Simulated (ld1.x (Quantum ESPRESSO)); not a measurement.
# At: generating and testing an ultrasoft potential

Aim: build the potential from the settings below, then test how well it stands in for the atom: other configurations, scattering, ghost states and the plane-wave cutoff that it needs.

Program: ld1.x (Quantum ESPRESSO) 7.5. Reference atom: PBE, scalar-relativistic, spherical and spin-unpolarised. All values are calculated.

## (1) The atom and the settings

The settings as typed:

| Item | Value |
| --- | --- |
| element | astatine (At, Z = 85) |
| type | ultrasoft |
| frozen core | [Kr] 4d10 4f14 |
| valence charge | 25 |
| reference configuration | 5s2 5p6 5d10 6s2 6p5 |
| partial waves | 5s (bound): rcut 1.05, rcutus 1.40 bohr; 6s (bound): rcut 1.05, rcutus 1.40 bohr; 5p (bound): rcut 1.15, rcutus 1.40 bohr; 6p (bound): rcut 1.15, rcutus 1.40 bohr; 5d (bound): rcut 1.40, rcutus 1.85 bohr; 5d channel at -2.6 Ry: rcut 1.40, rcutus 1.85 bohr |
| local potential | all-electron potential smoothed inside 1.45 bohr (lloc = -1) |
| core correction | not asked for |
| augmentation charge | PSQ, radius 0.80 bohr |

The outer shells as boxes (Hund's rule for the drawing; the calculation is spin-unpolarised):

```
[Kr] core
4d [↑↓][↑↓][↑↓][↑↓][↑↓]
4f [↑↓][↑↓][↑↓][↑↓][↑↓][↑↓][↑↓]
5s [↑↓]
5p [↑↓][↑↓][↑↓]
5d [↑↓][↑↓][↑↓][↑↓][↑↓]
6s [↑↓]
6p [↑↓][↑↓][↑ ]
```

## (2) Generating the potential

Contents of At.in:

```
 &input
   title='At', zed=85., rel=1, dft='PBE', iswitch=3,
   config='[Xe] 4f14 5d10 6s2 6p5',
   nld=3, rlderiv=2.00, eminld=-16.0, emaxld=5.0, deld=0.04
 /
 &inputp
   pseudotype=3, tm=.true., lloc=-1, rcloc=1.45,
   nlcc=.false.,
   which_augfun='PSQ', rmatch_augfun=0.80,
   file_pseudopw='At.UPF', file_wfcaegen='ae.wfc', file_wfcncgen='nc.wfc', file_beta='beta', file_chi='chi', file_wfcusgen='us.wfc'
 /
6
5S  1  0   2.00   0.00  1.05  1.40  0.0
6S  2  0   2.00   0.00  1.05  1.40  0.0
5P  2  1   6.00   0.00  1.15  1.40  0.0
6P  3  1   5.00   0.00  1.15  1.40  0.0
5D  3  2  10.00   0.00  1.40  1.85  0.0
5D  3  2   0.00  -2.60  1.40  1.85  0.0
 &test
   configts(1)='5s2 5p6 5d10 6s2 6p5'
 /
```

Started as:

```
$ ld1.x < At.in > At.out
```

The output, At.out (without the banner and most projector matrices):

```text
     Program LD1 v.7.5
     --------------------------- All-electron run ----------------------------

     At
     scalar relativistic calculation

     atomic number is 85.00
     dft =PBE   lsd =0 sic =0 latt =0  beta=0.20 tr2=1.0E-14
     Exchange-correlation= PBE
                           (   1   4   3   4   0   0   0)
     mesh =1285 r(mesh) = 100.21809 a.u. xmin = -7.00 dx = 0.01250
     1 Ry =  13.60569312 eV, c = 137.03599908

     n l     nl                  e(Ry)          e(Ha)          e(eV)
     1 0     1S 1( 2.00)     -7051.8143     -3525.9072    -95944.8215
     2 0     2S 1( 2.00)     -1278.3993      -639.1996    -17393.5081
     2 1     2P 1( 6.00)     -1086.8586      -543.4293    -14787.4641
     3 0     3S 1( 2.00)      -311.9139      -155.9569     -4243.8047
     3 1     3P 1( 6.00)      -257.5942      -128.7971     -3504.7476
     4 0     4S 1( 2.00)       -73.4660       -36.7330      -999.5559
     4 1     4P 1( 6.00)       -55.6838       -27.8419      -757.6169
     3 2     3D 1(10.00)      -204.8386      -102.4193     -2786.9709
     5 0     5S 1( 2.00)       -13.7093        -6.8546      -186.5245
     5 1     5P 1( 6.00)        -8.5867        -4.2934      -116.8281
     4 2     4D 1(10.00)       -35.9179       -17.9590      -488.6882
     4 3     4F 1(14.00)       -14.2949        -7.1475      -194.4923
     5 2     5D 1(10.00)        -2.9123        -1.4561       -39.6237
     6 0     6S 1( 2.00)        -1.4240        -0.7120       -19.3740
     6 1     6P 1( 5.00)        -0.4900        -0.2450        -6.6669

     final scf error:  7.9E-16 reached in  26 iterations

     Etot =  -45735.860677 Ry,  -22867.930338 Ha, -622268.085087 eV

     Ekin =   52288.473810 Ry,   26144.236905 Ha,  711420.928535 eV
     Encl = -114639.010834 Ry,  -57319.505417 Ha,-1559743.201325 eV
     Eh   =   17436.947746 Ry,    8718.473873 Ha,  237241.760040 eV
     Exc  =    -822.271400 Ry,    -411.135700 Ha,  -11187.572337 eV

     normalization and overlap integrals

     s(1S/1S) =  1.000000  <r> =   0.0153  <r2> =    0.0003  r(max) =   0.0093
     s(2S/2S) =  1.000000  <r> =   0.0643  <r2> =    0.0049  r(max) =   0.0541
     s(2P/2P) =  1.000000  <r> =   0.0588  <r2> =    0.0042  r(max) =   0.0454
     s(3S/3S) =  1.000000  <r> =   0.1659  <r2> =    0.0315  r(max) =   0.1526
     s(3P/3P) =  1.000000  <r> =   0.1685  <r2> =    0.0329  r(max) =   0.1545
     s(4S/4S) =  1.000000  <r> =   0.3632  <r2> =    0.1488  r(max) =   0.3438
     s(4P/4P) =  1.000000  <r> =   0.3884  <r2> =    0.1713  r(max) =   0.3614
     s(3D/3D) =  1.000000  <r> =   0.1528  <r2> =    0.0273  r(max) =   0.1265
     s(5S/5S) =  1.000000  <r> =   0.7885  <r2> =    0.6956  r(max) =   0.7370
     s(5P/5P) =  1.000000  <r> =   0.8950  <r2> =    0.9011  r(max) =   0.8248
     s(4D/4D) =  1.000000  <r> =   0.4064  <r2> =    0.1903  r(max) =   0.3706
     s(4F/4F) =  1.000000  <r> =   0.4177  <r2> =    0.2071  r(max) =   0.3270
     s(5D/5D) =  1.000000  <r> =   1.1226  <r2> =    1.4476  r(max) =   0.9703
     s(6S/6S) =  1.000000  <r> =   1.9533  <r2> =    4.3023  r(max) =   1.7029
     s(6P/6P) =  1.000000  <r> =   2.6349  <r2> =    7.9908  r(max) =   2.1866

     ------------------------ End of All-electron run ------------------------

     --------------------- Generating US pseudopotential ---------------------

      Generating local potential from pseudized AE potential:
      Matching radius rcloc =   1.4500

      Local pseudo, rcloc= 1.466 Estimated cut-off energy=    11.75 Ry
      Wfc-us  5S rcutus= 1.394  Estimated cut-off energy=    29.74 Ry
      Wfc-us  6S rcutus= 1.394  Estimated cut-off energy=    60.39 Ry
      Wfc-us  5P rcutus= 1.394  Estimated cut-off energy=    44.59 Ry
      Wfc-us  6P rcutus= 1.394  Estimated cut-off energy=    82.14 Ry
      Wfc-us  5D rcutus= 1.836  Estimated cut-off energy=    36.28 Ry
      Wfc-us  5D rcutus= 1.836  Estimated cut-off energy=    40.55 Ry

     Q pseudized with Bessel functions
     Expected ecutrho=    2753.0838 due to l1=  1   l2=  2

     ------------------- End of pseudopotential generation -------------------

     [... the all-electron block is printed once more ...]


     Computing logarithmic derivative in   1.99096
     Computing logarithmic derivative in   1.99096
     Computing the partial wave expansion
     R is outside the sphere for l=    0 j= 0.00
     R is outside the sphere for l=    0 j= 0.00
     R is outside the sphere for l=    1 j= 0.00
     R is outside the sphere for l=    1 j= 0.00
     R is outside the sphere for l=    2 j= 0.00
     R is outside the sphere for l=    2 j= 0.00

     ---------------------- Testing the pseudopotential ----------------------

     At
     scalar relativistic calculation

     atomic number is 85.00   valence charge is 25.00
     dft =PBE   lsd =0 sic =0 latt =0  beta=0.20 tr2=1.0E-14
     mesh =1285 r(mesh) = 100.21809 xmin = -7.00 dx = 0.01250

     n l     nl             e AE (Ry)        e PS (Ry)    De AE-PS (Ry)
     1 0     5S   1( 2.00)      -13.70930      -13.70836       -0.00094
     2 1     5P   1( 6.00)       -8.58671       -8.58630       -0.00041
     3 2     5D   1(10.00)       -2.91229       -2.91194       -0.00035
     2 0     6S   1( 2.00)       -1.42396       -1.42387       -0.00009
     3 1     6P   1( 5.00)       -0.49001       -0.48995       -0.00006

     eps = 2.9E-15  iter = 13

     Etot =  -45735.860677 Ry,  -22867.930338 Ha, -622268.085087 eV
     Etotps =  -526.772678 Ry,    -263.386339 Ha,   -7167.107397 eV

     Ekin =     147.774561 Ry,      73.887281 Ha,    2010.575333 eV
     Encl =   -1067.662497 Ry,    -533.831249 Ha,  -14526.288300 eV
     Ehrt =     425.107495 Ry,     212.553748 Ha,    5783.882128 eV
     Ecxc =     -38.707145 Ry,     -19.353572 Ha,    -526.637530 eV
     Epseu=       6.714908 Ry,       3.357454 Ha,      91.360972 eV

     ---------------------- End of pseudopotential test ----------------------
```

It took 2.4 s on 1 thread of Neoverse-V2, shared host. This counts the later configuration tests of the new file too.

All-electron and pseudo partial waves u(r) = r·R(r), from the program's wave files:

| r (bohr) | 5s AE | 5s PS | 5d AE | 5d PS |
| --- | --- | --- | --- | --- |
| 0.093 | 0.3511 | 0.3796 | 0.3886 | 0.0016 |
| 0.185 | 0.0038 | 0.7294 | -0.0787 | 0.0127 |
| 0.278 | -0.7710 | 1.0336 | -0.5348 | 0.0412 |
| 0.370 | -0.4464 | 1.2676 | -0.4766 | 0.0916 |
| 0.463 | 0.3135 | 1.4247 | -0.1208 | 0.1663 |
| 0.555 | 0.9374 | 1.4975 | 0.2881 | 0.2610 |
| 0.648 | 1.2787 | 1.4912 | 0.6359 | 0.3715 |
| 0.740 | 1.3669 | 1.4162 | 0.8765 | 0.4863 |
| 0.833 | 1.2922 | 1.2865 | 1.0177 | 0.5977 |
| 0.925 | 1.1349 | 1.1233 | 1.0751 | 0.6929 |
| 1.018 | 0.9471 | 0.9427 | 1.0723 | 0.7655 |
| 1.110 | 0.7652 | 0.7659 | 1.0294 | 0.8082 |
| 1.203 | 0.6015 | 0.6029 | 0.9614 | 0.8198 |
| 1.295 | 0.4653 | 0.4657 | 0.8814 | 0.8017 |
| 1.388 | 0.3539 | 0.3539 | 0.7956 | 0.7582 |
| 1.480 | 0.2669 | 0.2669 | 0.7113 | 0.6977 |
| 1.573 | 0.1990 | 0.1990 | 0.6297 | 0.6268 |
| 1.665 | 0.1477 | 0.1477 | 0.5547 | 0.5546 |
| 1.758 | 0.1088 | 0.1088 | 0.4854 | 0.4855 |
| 1.850 | 0.0799 | 0.0799 | 0.4236 | 0.4236 |
| 1.943 | 0.0583 | 0.0583 | 0.3679 | 0.3679 |
| 2.035 | 0.0426 | 0.0426 | 0.3191 | 0.3191 |
| 2.128 | 0.0309 | 0.0309 | 0.2757 | 0.2757 |
| 2.220 | 0.0224 | 0.0224 | 0.2382 | 0.2382 |
| 2.313 | 0.0162 | 0.0162 | 0.2051 | 0.2051 |
| 2.405 | 0.0117 | 0.0117 | 0.1766 | 0.1766 |

(Part 1 of 2 ends here.)
